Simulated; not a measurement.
# Lu2SiBr2: a trial structure relaxed, part 2 of 4

Aim: relax a trial structure of Lu2SiBr2 and see where it ends.

DFT PBE, scalar-relativistic, plane waves, PAW.

**3. A loose first relaxation**

Contents of input.yaml:

```yaml
crystal:
  lattice:
    - [3.19000785, -3.47952708, 0.0]
    - [3.19000785, 3.47952708, 0.0]
    - [0.0, 0.0, 6.11732504]
  atoms:
    - { symbol: Lu, position: [0.0, 0.5, 0.94036377] }
    - { symbol: Lu, position: [0.5, 0.0, 0.94036377] }
    - { symbol: Si, position: [0.0, 0.0, 0.52045591] }
    - { symbol: Br, position: [0.5, 0.5, 0.05056358] }
    - { symbol: Br, position: [0.5, 0.5, 0.70847305] }
basis:
  ecutwfc: 420
kpoints:
  mp_grid: { grid: [4, 4, 4] }
hamiltonian:
  xc: pbe
scf:
  occupations: { method: gaussian, width: 0.1 }
  lower_state_search: "off"
output:
  forces: true
  stress: true
  eigenvalues: true
relax:
  adjacent_minimum: "off"
  f_tol: 0.04
  max_steps: 70
  cell: { stress_tol: 0.4 }
```

Run with:

```sh
$ dft run input.yaml --threads 1 --pin off --max-ram 2560MiB --backend cpu --events-out ev --progress --plain --runs-dir out
```

The program printed:

```text
Warning: RAYON_NUM_THREADS=1 ignored (pool sized by the plan → 1); use --threads N
Engine: dft, x86_64-unknown-linux-gnu
Pseudopotentials: kind: paw
Pseudopotential: Lu, paw, valence charge 25, recommended cutoff 420 eV (normal), Lu.paw
Pseudopotential: Si, paw, valence charge 4, recommended cutoff 420 eV (normal), Si.paw
Pseudopotential: Br, paw, valence charge 7, recommended cutoff 420 eV (normal), Br.paw
Functional definition: PBE
  parameter kappa = 0.804
  parameter beta = 0.06672455060314922
  exchange = pbe_x(kappa = kappa, mu = beta*pi^2/3)
  correlation = pbe_c(beta = beta)
Crystal: 5 atoms, lattice volume = 135.801 Å³
Basis set: ecut = 420 eV, 2641 PW (Γ), exchange–correlation on 64×64×90 points (8 copies of the dense FFT grid, shifted against one another)
Bands: 41, of which v1, the nominal top of the filled ones, is band 34 counted from 1 (33 counted from 0)
Symmetry: 4 space group operations
Space group: Cmm2 (ITA 35), of the structure as read, at distance tolerance 5.1e-5 Å
k-points: 21 of 64 (time reversal used)
Non-local potential: Lu, projectors of the file, l = 0: 3, l = 1: 2, l = 2: 2, l = 3: 3
Non-local potential: Si, projectors of the file, l = 0: 2, l = 1: 2, l = 2: 2
Non-local potential: Br, projectors of the file, l = 0: 2, l = 1: 2, l = 2: 2
PAW form: soft (Blöchl's): semilocal exchange-correlation on the pseudo side does not see the compensation charge
PAW one-centre angular grid: Lu, 590 points (default); XC on 64 Gauss nodes
PAW one-centre angular grid: Si, 110 points (default); XC on 64 Gauss nodes
PAW one-centre angular grid: Br, 110 points (default); XC on 64 Gauss nodes
Initial density: superposition of atomic densities (neutral atoms: chi_scale 0, normalization atom), corrected by the library's trained network
Initial wavefunctions: pseudopotential atomic-orbital guess
Functional: x = pbe(κ = 0.804, μ = 0.2195149727645171), c = pbe(β = 0.06672455060314922)
SCF iter   1: F=—  HF=-35660.032605 eV  |F-HF|=—  |Δ(HF+E_count)|=         —  Δρ=1.00e-2  dr2=7.05e-1  ethr=1.77e-3  ⟨swp⟩=8.7  Hψ=4869  notcnv=0
preconditioner: auto → LDOS  [metal: Δε(μ)=0.045 eV  Ē_g=8.061 eV  σ=0.100 eV  W_gap=0.25  n_scr=28 (ndim 8)  ℏωp=23.0 eV  f_vac=0.053  D(μ)=4.59/eV (n_scr^D=36)  β→1.0]
SCF iter   2: F=—  HF=-35659.975852 eV  |F-HF|=—  |Δ(HF+E_count)|=   5.68e-2  Δρ=6.93e-3  dr2=1.13e-1  ethr=1.04e-3  ⟨swp⟩=4.0  Hψ=1845  notcnv=0  defer=36
SCF iter   3: F=—  HF=-35659.955237 eV  |F-HF|=—  |Δ(HF+E_count)|=   2.06e-2  Δρ=2.87e-3  dr2=2.20e-2  ethr=1.66e-4  ⟨swp⟩=3.4  Hψ=1758  notcnv=0  defer=36
SCF iter   4: F=—  HF=-35659.951759 eV  |F-HF|=—  |Δ(HF+E_count)|=   3.48e-3  Δρ=1.75e-3  dr2=8.94e-3  ethr=3.23e-5  ⟨swp⟩=2.3  Hψ=1818  notcnv=0  defer=33
SCF iter   5: F=—  HF=-35659.949423 eV  |F-HF|=—  |Δ(HF+E_count)|=   2.34e-3  Δρ=1.04e-3  dr2=2.72e-3  ethr=1.31e-5  ⟨swp⟩=2.6  Hψ=1614  notcnv=0  defer=33
SCF iter   6: F=—  HF=-35659.948937 eV  |F-HF|=—  |Δ(HF+E_count)|=   4.86e-4  Δρ=5.68e-4  dr2=8.09e-4  ethr=4.00e-6  ⟨swp⟩=2.0  Hψ=1298  notcnv=0  defer=33
SCF iter   7: F=—  HF=-35659.948742 eV  |F-HF|=—  |Δ(HF+E_count)|=   1.95e-4  Δρ=1.98e-4  dr2=1.08e-4  ethr=1.19e-6  ⟨swp⟩=2.0  Hψ=1423  notcnv=0  defer=33
SCF iter   8: F=—  HF=-35659.948720 eV  |F-HF|=—  |Δ(HF+E_count)|=   2.13e-5  Δρ=8.21e-5  dr2=1.10e-5  ethr=1.59e-7  ⟨swp⟩=2.0  Hψ=1506  notcnv=0  defer=33
SCF iter   9: F=—  HF=-35659.948721 eV  |F-HF|=—  |Δ(HF+E_count)|=   9.57e-7  Δρ=3.17e-5  dr2=1.95e-6  ethr=1.62e-8  ⟨swp⟩=2.4  Hψ=1572  notcnv=0  defer=33
SCF iter  10: F=—  HF=-35659.948721 eV  |F-HF|=—  |Δ(HF+E_count)|=   9.08e-8  Δρ=8.26e-6  dr2=1.07e-7  ethr=2.87e-9  ⟨swp⟩=2.2  Hψ=1532  notcnv=0  defer=33
SCF iter  11: F=-35659.948721 eV  HF=-35659.948721 eV  |F-HF|=2.63e-8  |Δ(HF+E_count)|=   1.45e-8  Δρ=3.77e-6  dr2=3.95e-8  ethr=1.47e-10  ⟨swp⟩=15.1  Hψ=6273  notcnv=0
SCF 1 converged in 11 iterations: F = -35659.948721 eV  dr2 = 3.95e-8
relax step   1: F+E_penalty+E_count = -35659.94872134 eV  Δ(F+E_penalty+E_count) = +0.000e0 eV  max|allowed force component| = 1.750e1 eV/Å  Δτ_max = 0.0000 Å  P = +20.284 GPa  Ω = 135.801 Å³  (11 SCF iters, dr2 threshold 1.00e-7 eV, accepted)
Crystal: 5 atoms, lattice volume = 139.040 Å³
Basis set: ecut = 420 eV, 2673 PW (Γ), exchange–correlation on 64×64×90 points (8 copies of the dense FFT grid, shifted against one another)
Initial density: handed on by an earlier stage of this run
Initial wavefunctions: those handed on with the density
iter 1 solved again at ethr=1.03e-3 eV; its pass at ethr=3.10e-3 eV (dr2=6.99e-1 eV) is discarded
SCF iter   1: F=—  HF=-35664.899164 eV  |F-HF|=—  |Δ(HF+E_count)|=         —  Δρ=1.24e-2  dr2=6.96e-1  ethr=1.03e-3  ⟨swp⟩=1.2  Hψ=6098  notcnv=0
preconditioner: auto → LDOS  [metal: Δε(μ)=0.019 eV  Ē_g=8.016 eV  σ=0.100 eV  W_gap=0.11  n_scr=28 (ndim 8)  ℏωp=22.7 eV  f_vac=0.021  D(μ)=3.99/eV (n_scr^D=28)  β→1.0]
SCF iter   2: F=—  HF=-35664.793805 eV  |F-HF|=—  |Δ(HF+E_count)|=   1.05e-1  Δρ=1.20e-2  dr2=3.32e-1  ethr=1.02e-3  ⟨swp⟩=5.9  Hψ=2072  notcnv=0
SCF iter   3: F=—  HF=-35664.700054 eV  |F-HF|=—  |Δ(HF+E_count)|=   9.38e-2  Δρ=2.74e-3  dr2=2.31e-2  ethr=4.88e-4  ⟨swp⟩=4.0  Hψ=2024  notcnv=0  defer=33
SCF iter   4: F=—  HF=-35664.695270 eV  |F-HF|=—  |Δ(HF+E_count)|=   4.78e-3  Δρ=1.11e-3  dr2=2.82e-3  ethr=3.40e-5  ⟨swp⟩=3.3  Hψ=2168  notcnv=0  defer=33
SCF iter   5: F=—  HF=-35664.694890 eV  |F-HF|=—  |Δ(HF+E_count)|=   3.80e-4  Δρ=3.25e-4  dr2=2.12e-4  ethr=4.14e-6  ⟨swp⟩=2.1  Hψ=1506  notcnv=0  defer=33
SCF iter   6: F=—  HF=-35664.694957 eV  |F-HF|=—  |Δ(HF+E_count)|=   6.68e-5  Δρ=1.09e-4  dr2=2.98e-5  ethr=3.12e-7  ⟨swp⟩=2.9  Hψ=1738  notcnv=0  defer=33
SCF iter   7: F=—  HF=-35664.694965 eV  |F-HF|=—  |Δ(HF+E_count)|=   8.03e-6  Δρ=5.35e-5  dr2=5.25e-6  ethr=4.38e-8  ⟨swp⟩=2.8  Hψ=2025  notcnv=0  defer=33
SCF iter   8: F=—  HF=-35664.694964 eV  |F-HF|=—  |Δ(HF+E_count)|=   1.25e-6  Δρ=3.15e-5  dr2=1.06e-6  ethr=7.72e-9  ⟨swp⟩=3.0  Hψ=1920  notcnv=0  defer=33
SCF iter   9: F=-35664.694963 eV  HF=-35664.694963 eV  |F-HF|=5.88e-8  |Δ(HF+E_count)|=   4.24e-7  Δρ=1.02e-5  dr2=1.58e-7  ethr=7.35e-10  ⟨swp⟩=16.0  Hψ=6633  notcnv=0
SCF 2 converged in 9 iterations: F = -35664.694963 eV  dr2 = 1.58e-7
relax step   2: F+E_penalty+E_count = -35664.69496320 eV  Δ(F+E_penalty+E_count) = -4.746e0 eV  max|allowed force component| = 8.760e0 eV/Å  Δτ_max = 0.1950 Å  P = +10.074 GPa  Ω = 139.040 Å³  energy of the carried Pulay correction = -7.581e-4 eV  (9 SCF iters, dr2 threshold 5.00e-7 eV, accepted)
Crystal: 5 atoms, lattice volume = 141.929 Å³
Basis set: ecut = 420 eV, 2737 PW (Γ), exchange–correlation on 64×64×90 points (8 copies of the dense FFT grid, shifted against one another)
iter 1 solved again at ethr=1.53e-3 eV; its pass at ethr=3.10e-3 eV (dr2=1.04e0 eV) is discarded
SCF iter   1: F=—  HF=-35667.072967 eV  |F-HF|=—  |Δ(HF+E_count)|=         —  Δρ=1.47e-2  dr2=1.04e0  ethr=1.53e-3  ⟨swp⟩=1.4  Hψ=6302  notcnv=0
preconditioner: auto → LDOS  [metal: Δε(μ)=0.035 eV  Ē_g=7.968 eV  σ=0.100 eV  W_gap=0.20  n_scr=28 (ndim 8)  ℏωp=22.5 eV  f_vac=0.037  D(μ)=2.56/eV (n_scr^D=16)  β→1.0]
SCF iter   2: F=—  HF=-35667.044928 eV  |F-HF|=—  |Δ(HF+E_count)|=   2.80e-2  Δρ=2.07e-2  dr2=8.48e-1  ethr=1.53e-3  ⟨swp⟩=6.6  Hψ=2685  notcnv=0
SCF iter   3: F=—  HF=-35666.840463 eV  |F-HF|=—  |Δ(HF+E_count)|=   2.04e-1  Δρ=3.83e-3  dr2=1.90e-2  ethr=1.25e-3  ⟨swp⟩=5.1  Hψ=1988  notcnv=0  defer=29
SCF iter   4: F=—  HF=-35666.838895 eV  |F-HF|=—  |Δ(HF+E_count)|=   1.57e-3  Δρ=1.54e-3  dr2=2.68e-3  ethr=2.79e-5  ⟨swp⟩=3.0  Hψ=2435  notcnv=0  defer=29
SCF iter   5: F=—  HF=-35666.836797 eV  |F-HF|=—  |Δ(HF+E_count)|=   2.10e-3  Δρ=4.32e-4  dr2=2.21e-4  ethr=3.94e-6  ⟨swp⟩=3.0  Hψ=2028  notcnv=0  defer=29
SCF iter   6: F=—  HF=-35666.836730 eV  |F-HF|=—  |Δ(HF+E_count)|=   6.69e-5  Δρ=1.93e-4  dr2=5.13e-5  ethr=3.25e-7  ⟨swp⟩=3.6  Hψ=2371  notcnv=0  defer=28
SCF iter   7: F=—  HF=-35666.836827 eV  |F-HF|=—  |Δ(HF+E_count)|=   9.68e-5  Δρ=4.46e-5  dr2=4.04e-6  ethr=7.54e-8  ⟨swp⟩=2.0  Hψ=1364  notcnv=0  defer=28
SCF iter   8: F=—  HF=-35666.836828 eV  |F-HF|=—  |Δ(HF+E_count)|=   8.72e-7  Δρ=1.88e-5  dr2=5.39e-7  ethr=5.95e-9  ⟨swp⟩=2.1  Hψ=1545  notcnv=0  defer=28
SCF iter   9: F=-35666.836828 eV  HF=-35666.836828 eV  |F-HF|=4.94e-8  |Δ(HF+E_count)|=   2.70e-7  Δρ=7.40e-6  dr2=4.42e-8  ethr=7.35e-10  ⟨swp⟩=17.2  Hψ=6564  notcnv=0
SCF 3 converged in 9 iterations: F = -35666.836828 eV  dr2 = 4.42e-8
relax step   3: F+E_penalty+E_count = -35666.83682834 eV  Δ(F+E_penalty+E_count) = -2.142e0 eV  max|allowed force component| = 4.539e0 eV/Å  Δτ_max = 0.1920 Å  P = +4.363 GPa  Ω = 141.929 Å³  energy of the carried Pulay correction = -1.419e-3 eV  (9 SCF iters, dr2 threshold 5.00e-7 eV, accepted)
[... from here on, the SCF cycles and remarks between the steps are left out ...]
relax step   4: F+E_penalty+E_count = -35667.52097998 eV  Δ(F+E_penalty+E_count) = -6.842e-1 eV  max|allowed force component| = 3.263e0 eV/Å  Δτ_max = 0.1166 Å  P = +1.738 GPa  Ω = 149.516 Å³  energy of the carried Pulay correction = -3.092e-3 eV  (9 SCF iters, dr2 threshold 5.00e-7 eV, accepted)
relax step   5: F+E_penalty+E_count = -35668.62774590 eV  Δ(F+E_penalty+E_count) = -1.107e0 eV  max|allowed force component| = 1.964e0 eV/Å  Δτ_max = 0.1956 Å  P = +1.054 GPa  Ω = 150.356 Å³  energy of the carried Pulay correction = -3.272e-3 eV  (10 SCF iters, dr2 threshold 5.00e-7 eV, accepted)
relax step   6: F+E_penalty+E_count = -35669.27083030 eV  Δ(F+E_penalty+E_count) = -6.431e-1 eV  max|allowed force component| = 1.393e0 eV/Å  Δτ_max = 0.1934 Å  P = +1.650 GPa  Ω = 151.557 Å³  energy of the carried Pulay correction = -3.528e-3 eV  (8 SCF iters, dr2 threshold 5.00e-7 eV, accepted)
relax step   7: F+E_penalty+E_count = -35669.69474771 eV  Δ(F+E_penalty+E_count) = -4.239e-1 eV  max|allowed force component| = 9.807e-1 eV/Å  Δτ_max = 0.1948 Å  P = +2.300 GPa  Ω = 155.731 Å³  energy of the carried Pulay correction = -4.399e-3 eV  (8 SCF iters, dr2 threshold 5.00e-7 eV, accepted)
relax step   8: F+E_penalty+E_count = -35670.14828203 eV  Δ(F+E_penalty+E_count) = -4.535e-1 eV  max|allowed force component| = 8.247e-1 eV/Å  Δτ_max = 0.1950 Å  P = +2.401 GPa  Ω = 162.986 Å³  energy of the carried Pulay correction = -5.855e-3 eV  (9 SCF iters, dr2 threshold 5.00e-7 eV, accepted)
relax step   9: F+E_penalty+E_count = -35670.47596539 eV  Δ(F+E_penalty+E_count) = -3.277e-1 eV  max|allowed force component| = 4.508e-1 eV/Å  Δτ_max = 0.1950 Å  P = +1.422 GPa  Ω = 171.709 Å³  energy of the carried Pulay correction = -7.517e-3 eV  (9 SCF iters, dr2 threshold 5.00e-7 eV, accepted)
relax step  10: F+E_penalty+E_count = -35670.65101402 eV  Δ(F+E_penalty+E_count) = -1.750e-1 eV  max|allowed force component| = 3.039e-1 eV/Å  Δτ_max = 0.1936 Å  P = +0.347 GPa  Ω = 180.883 Å³  energy of the carried Pulay correction = -9.167e-3 eV  (9 SCF iters, dr2 threshold 5.00e-7 eV, accepted)
relax step  11: F+E_penalty+E_count = -35670.75392522 eV  Δ(F+E_penalty+E_count) = -1.029e-1 eV  max|allowed force component| = 8.331e-2 eV/Å  Δτ_max = 0.1842 Å  P = +0.115 GPa  Ω = 190.757 Å³  energy of the carried Pulay correction = -1.084e-2 eV  (8 SCF iters, dr2 threshold 5.00e-7 eV, accepted)
relax step  12: F+E_penalty+E_count = -35670.75926932 eV  Δ(F+E_penalty+E_count) = -5.344e-3 eV  max|allowed force component| = 7.468e-2 eV/Å  Δτ_max = 0.1079 Å  P = -0.088 GPa  Ω = 198.812 Å³  energy of the carried Pulay correction = -1.214e-2 eV  (8 SCF iters, dr2 threshold 4.34e-7 eV, accepted)
relax step  13: F+E_penalty+E_count = -35670.76425409 eV  Δ(F+E_penalty+E_count) = -4.985e-3 eV  max|allowed force component| = 1.883e-2 eV/Å  Δτ_max = 0.0319 Å  P = -0.039 GPa  Ω = 195.695 Å³  energy of the carried Pulay correction = -1.164e-2 eV  (8 SCF iters, dr2 threshold 3.49e-7 eV, accepted)
relax step  14: F+E_penalty+E_count = -35670.80872599 eV  Δ(F+E_penalty+E_count) = -4.447e-2 eV  max|allowed force component| = 2.014e-2 eV/Å  Δτ_max = 0.0000 Å  P = +0.271 GPa  Ω = 195.695 Å³  stress off target by 4.08e-1 GPa  SCF on the basis re-selected at this cell (its energy is not comparable with the rows above)  (8 SCF iters)
relax step  15: F+E_penalty+E_count = -35670.81741925 eV  Δ(F+E_penalty+E_count) = -8.693e-3 eV  max|allowed force component| = 5.639e-2 eV/Å  Δτ_max = 0.0366 Å  P = +0.054 GPa  Ω = 200.720 Å³  energy of the carried Pulay correction = -7.000e-4 eV  (7 SCF iters, dr2 threshold 4.16e-7 eV, accepted)
relax step  16: F+E_penalty+E_count = -35670.82124881 eV  Δ(F+E_penalty+E_count) = -3.830e-3 eV  max|allowed force component| = 5.476e-2 eV/Å  Δτ_max = 0.0550 Å  P = +0.032 GPa  Ω = 206.518 Å³  energy of the carried Pulay correction = -1.584e-3 eV  (8 SCF iters, dr2 threshold 1.99e-7 eV, accepted)
relax step  17: F+E_penalty+E_count = -35670.82268515 eV  Δ(F+E_penalty+E_count) = -1.436e-3 eV  max|allowed force component| = 7.791e-3 eV/Å  Δτ_max = 0.0163 Å  P = +0.006 GPa  Ω = 209.507 Å³  energy of the carried Pulay correction = -2.069e-3 eV  (7 SCF iters, dr2 threshold 1.87e-7 eV, accepted)
Basis set: ecut = 420 eV, 4129 PW (Γ), exchange–correlation on 72×72×108 points (8 copies of the dense FFT grid, shifted against one another)
iter 1 solved again at ethr=4.13e-7 eV; its pass at ethr=3.10e-3 eV (dr2=2.81e-4 eV) is discarded
SCF iter   1: F=—  HF=-35670.824001 eV  |F-HF|=—  |Δ(HF+E_count)|=         —  Δρ=1.07e-4  dr2=2.69e-6  ethr=4.13e-7  ⟨swp⟩=4.0  Hψ=6897  notcnv=0
preconditioner: auto → LDOS  [metal: Δε(μ)=0.001 eV  Ē_g=7.912 eV  σ=0.100 eV  W_gap=0.00  n_scr=36 (ndim 8)  ℏωp=18.5 eV  f_vac=0.347  D(μ)=1.41/eV (n_scr^D=2)  β→1.0]
SCF iter   2: F=—  HF=-35670.824998 eV  |F-HF|=—  |Δ(HF+E_count)|=   9.97e-4  Δρ=6.37e-5  dr2=7.36e-6  ethr=3.96e-9  ⟨swp⟩=3.3  Hψ=2299  notcnv=0
SCF iter   3: F=—  HF=-35670.824987 eV  |F-HF|=—  |Δ(HF+E_count)|=   1.08e-5  Δρ=2.33e-5  dr2=1.02e-6  ethr=3.96e-9  ⟨swp⟩=3.0  Hψ=1906  notcnv=0
SCF iter   4: F=—  HF=-35670.824987 eV  |F-HF|=—  |Δ(HF+E_count)|=   4.68e-7  Δρ=4.71e-6  dr2=7.14e-8  ethr=1.49e-9  ⟨swp⟩=2.2  Hψ=1598  notcnv=0
SCF iter   5: F=—  HF=-35670.824987 eV  |F-HF|=—  |Δ(HF+E_count)|=   9.27e-8  Δρ=3.19e-6  dr2=4.13e-8  ethr=1.05e-10  ⟨swp⟩=2.0  Hψ=1549  notcnv=0
SCF iter   6: F=-35670.824987 eV  HF=-35670.824987 eV  |F-HF|=8.73e-11  |Δ(HF+E_count)|=   5.75e-9  Δρ=5.14e-7  dr2=8.56e-10  ethr=4.71e-12  ⟨swp⟩=6.9  Hψ=5396  notcnv=0
SCF 18 converged in 6 iterations: F = -35670.824987 eV  dr2 = 8.56e-10
relax step  18: F+E_penalty+E_count = -35670.82498704 eV  Δ(F+E_penalty+E_count) = -2.302e-3 eV  max|allowed force component| = 7.519e-3 eV/Å  Δτ_max = 0.0000 Å  P = +0.006 GPa  Ω = 209.507 Å³  stress off target by 2.13e-2 GPa  SCF on the basis re-selected at this cell (its energy is not comparable with the rows above)  (6 SCF iters)
basis re-selected at this cell: Δ(F+E_penalty+E_count) = -2.302e-3 eV, ΔP = +0.000 GPa vs the last step (what re-selecting the basis moved, of the pressure what is left beyond the Pulay correction that the steps carried, after the strain that the cell walked since its last selection, with what the two solves' SCF thresholds leave and, on support functions, any second-order correction that the steps lacked; it is no measure of the basis error at this ecutwfc). The dense FFT grid was sized anew with the basis: this SCF ran on 36×36×54 points, the steps before it on 36×36×50, so part of this shift can come from that change (see relax.cell in the input reference). This SCF's stress stands 2.13e-2 GPa from its target on what of the cell is left free (relax.cell.stress_tol is 4.00e-1 GPa) and its largest allowed force component is 7.52e-3 eV/Å (relax.f_tol is 4.00e-2 eV/Å): within both
SCF converged after 6 iterations
Free energy (F): -35670.824987 eV
Harris-Foulkes:  -35670.824987 eV  (|F-HF|=8.73e-11)
Internal energy: -35670.817937 eV  (E = F + TS)
E sigma→0 (E₀):  -35670.821462 eV
Entropy (-TS):   -0.007050 eV (-1.410 meV/atom)
Fermi energy:    4.962409 eV
--- Per-component energies (eV) ---
  E_band       = -545.227202
  E_kinetic    = 1140.135595
  E_local      = -22158.179263  (includes V_loc(G=0)·N_el)
  E_nonlocal   = 1320.587725
  E_hartree    = 9619.831381
  E_xc         = -1019.189962
  E_vxc        = -768.527297  (∫ρ·V_xc dr)
  E_paw        = -19753.980596  (= ΣΔE_a)
  E_vpaw       = 681.094783  (= ΣTr[D̂ρ^β])
  E_aug_tail   = 0.000076  (compensation charges beyond the density's cutoff)
  E_ewald      = -4820.022894
  E_smearing   = -0.007050  (= −TS)
  E_closure    = -0.000000  (closes the sum)
  Σ components = -35670.824987   (vs F -35670.824987, Δ=0.00e0)
--- Forces (eV/Å), atoms counted from 1 ---
  atom   1  Lu     0.00000000     0.00000000    -0.00304654
  atom   2  Lu     0.00000000     0.00000000    -0.00304654
  atom   3  Si     0.00000000     0.00000000     0.00471118
  atom   4  Br     0.00000000     0.00000000    -0.00614124
  atom   5  Br     0.00000000     0.00000000     0.00751827
  max |Σ_I F_I| component: 4.87e-6 eV/Å
--- Stress (GPa, compression-positive) ---
        0.001543       0.000000       0.000000
        0.000000      -0.004198       0.000000
        0.000000       0.000000       0.021301
  P = ⅓ Tr σ = 0.0062 GPa (0.062 kbar)
--- Band table (eV; the first three rows and the last of 21) ---
  k-point 0: bands = ["-52.3319", "-52.3241", "-23.2029", "-23.1720", "-23.0916", "-23.0915", "-22.7666", "-22.7665", "-11.7946", "-11.3439", "-2.9539", "-1.1716", "-1.1589", "-1.1589", "-1.1450", "-1.0662", "-1.0662", "-1.0655", "-1.0474", "-1.0352", "-1.0281", "-1.0281", "-1.0136", "-0.9877", "-0.9877", "-0.9725", "-0.0057", "-0.0055", "0.0830", "0.0830", "1.5939", "4.1691", "4.2895", "4.9596", "4.9601", "5.3466", "5.8992", "6.7498", "6.7509", "6.9517", "7.5566"]
  k-point 1: bands = ["-52.3319", "-52.3241", "-23.2029", "-23.1720", "-23.0916", "-23.0915", "-22.7666", "-22.7665", "-11.7861", "-11.3544", "-2.9506", "-1.1734", "-1.1588", "-1.1588", "-1.1450", "-1.0662", "-1.0662", "-1.0655", "-1.0412", "-1.0352", "-1.0280", "-1.0280", "-1.0136", "-0.9877", "-0.9877", "-0.8835", "-0.0142", "-0.0139", "0.0909", "0.0910", "1.3866", "4.1696", "4.2261", "4.9621", "4.9627", "5.4733", "5.9306", "6.7476", "6.7486", "7.1841", "7.5563"]
  k-point 2: bands = ["-52.3319", "-52.3241", "-23.2029", "-23.1720", "-23.0916", "-23.0915", "-22.7666", "-22.7665", "-11.7772", "-11.3654", "-2.9474", "-1.1744", "-1.1587", "-1.1587", "-1.1450", "-1.0662", "-1.0662", "-1.0655", "-1.0394", "-1.0352", "-1.0279", "-1.0278", "-1.0136", "-0.9877", "-0.9877", "-0.7758", "-0.0215", "-0.0212", "0.0978", "0.0978", "1.1725", "4.1700", "4.1751", "4.9647", "4.9652", "5.5825", "5.9636", "6.7453", "6.7464", "7.4577", "7.5560"]
  k-point 20: bands = ["-52.3279", "-52.3279", "-23.1860", "-23.1859", "-23.1657", "-23.0041", "-22.8761", "-22.6963", "-11.6500", "-11.3915", "-1.6031", "-1.1931", "-1.1859", "-1.1858", "-1.1434", "-1.0721", "-1.0569", "-1.0569", "-1.0475", "-1.0408", "-1.0407", "-1.0332", "-0.9785", "-0.9668", "-0.9652", "-0.9650", "-0.7292", "-0.2518", "0.2982", "0.2984", "0.9963", "2.3702", "2.3712", "3.1843", "6.1169", "6.1180", "7.0824", "7.2985", "7.9218", "7.9224", "8.0457"]
--- Relaxed structure (16 steps of the walk, 16 accepted, 2 SCFs on fresh bases) ---
  F+E_penalty+E_count = -35670.82498704 eV   max|allowed force component| = 7.519e-3 eV/Å   (the final SCF, on the basis selected at the relaxed cell)
  cell:  # Å, volume = 209.5073 Å³
    - [3.6902901754483945, -3.6908177898897945, 0.0]
    - [3.6902901754483945, 3.6908177898897945, 0.0]
    - [0.0, 0.0, 7.6910563791459]
  atoms:
    - { symbol: Lu, position: [0.0, 0.49999999999999994, 0.8381640775872626] }
    - { symbol: Lu, position: [0.49999999999999994, 0.0, 0.8381640775872626] }
    - { symbol: Si, position: [-2.0815723687391424e-35, -3.050203255979618e-35, 0.7986185486628193] }
    - { symbol: Br, position: [0.49999999999999994, 0.49999999999999994, 0.061427189872004156] }
    - { symbol: Br, position: [0.49999999999999994, 0.49999999999999994, 0.6238461862906503] }
```

It took 11 min on 1 thread of Intel Xeon at 2.50GHz (Skylake/Cascade Lake), shared host; peak memory 0.51 GiB.

Step by step:

```csv
step,energy from step 1 (eV/cell),largest force component (eV/Å),pressure (GPa),volume (Å³)
1,0.0000,17.4988,20.28,135.80
2,-4.7462,8.7601,10.07,139.04
3,-6.8881,4.5390,4.36,141.93
4,-7.5723,3.2630,1.74,149.52
5,-8.6790,1.9645,1.05,150.36
6,-9.3221,1.3931,1.65,151.56
7,-9.7460,0.9807,2.30,155.73
8,-10.1996,0.8247,2.40,162.99
9,-10.5272,0.4508,1.42,171.71
10,-10.7023,0.3039,0.35,180.88
11,-10.8052,0.0833,0.12,190.76
12,-10.8105,0.0747,-0.09,198.81
13,-10.8155,0.0188,-0.04,195.69
14,-10.8600,0.0201,0.27,195.69
15,-10.8687,0.0564,0.05,200.72
16,-10.8725,0.0548,0.03,206.52
17,-10.8740,0.0078,0.01,209.51
18,-10.8763,0.0075,0.01,209.51
```

Step 1 is the start. Steps 14, 18 each repeat the geometry before them on a plane-wave basis chosen anew, so the energy can jump there without any move.

Lengths and angles in the start's conventional setting:

|  | before | after | change |
| --- | --- | --- | --- |
| a (Å) | 6.380 | 7.381 | +15.7 % |
| b (Å) | 6.959 | 7.382 | +6.1 % |
| c (Å) | 6.117 | 7.691 | +25.7 % |
| volume (Å³/atom) | 27.16 | 41.90 | +54.3 % |
| shortest distance (Å) | 2.093 | 2.627 | +25.5 % |
| space group (0.01 Å) | Cmm2 | P4mm | changed |

The end holds layers, chains or molecules that no bond joins, and this functional has no dispersion term, so the space between them comes out too large.

Forces and stress were held to the start's 4 operations: a distortion of lower symmetry was not tested.

(Continued in part 3 of 4.)
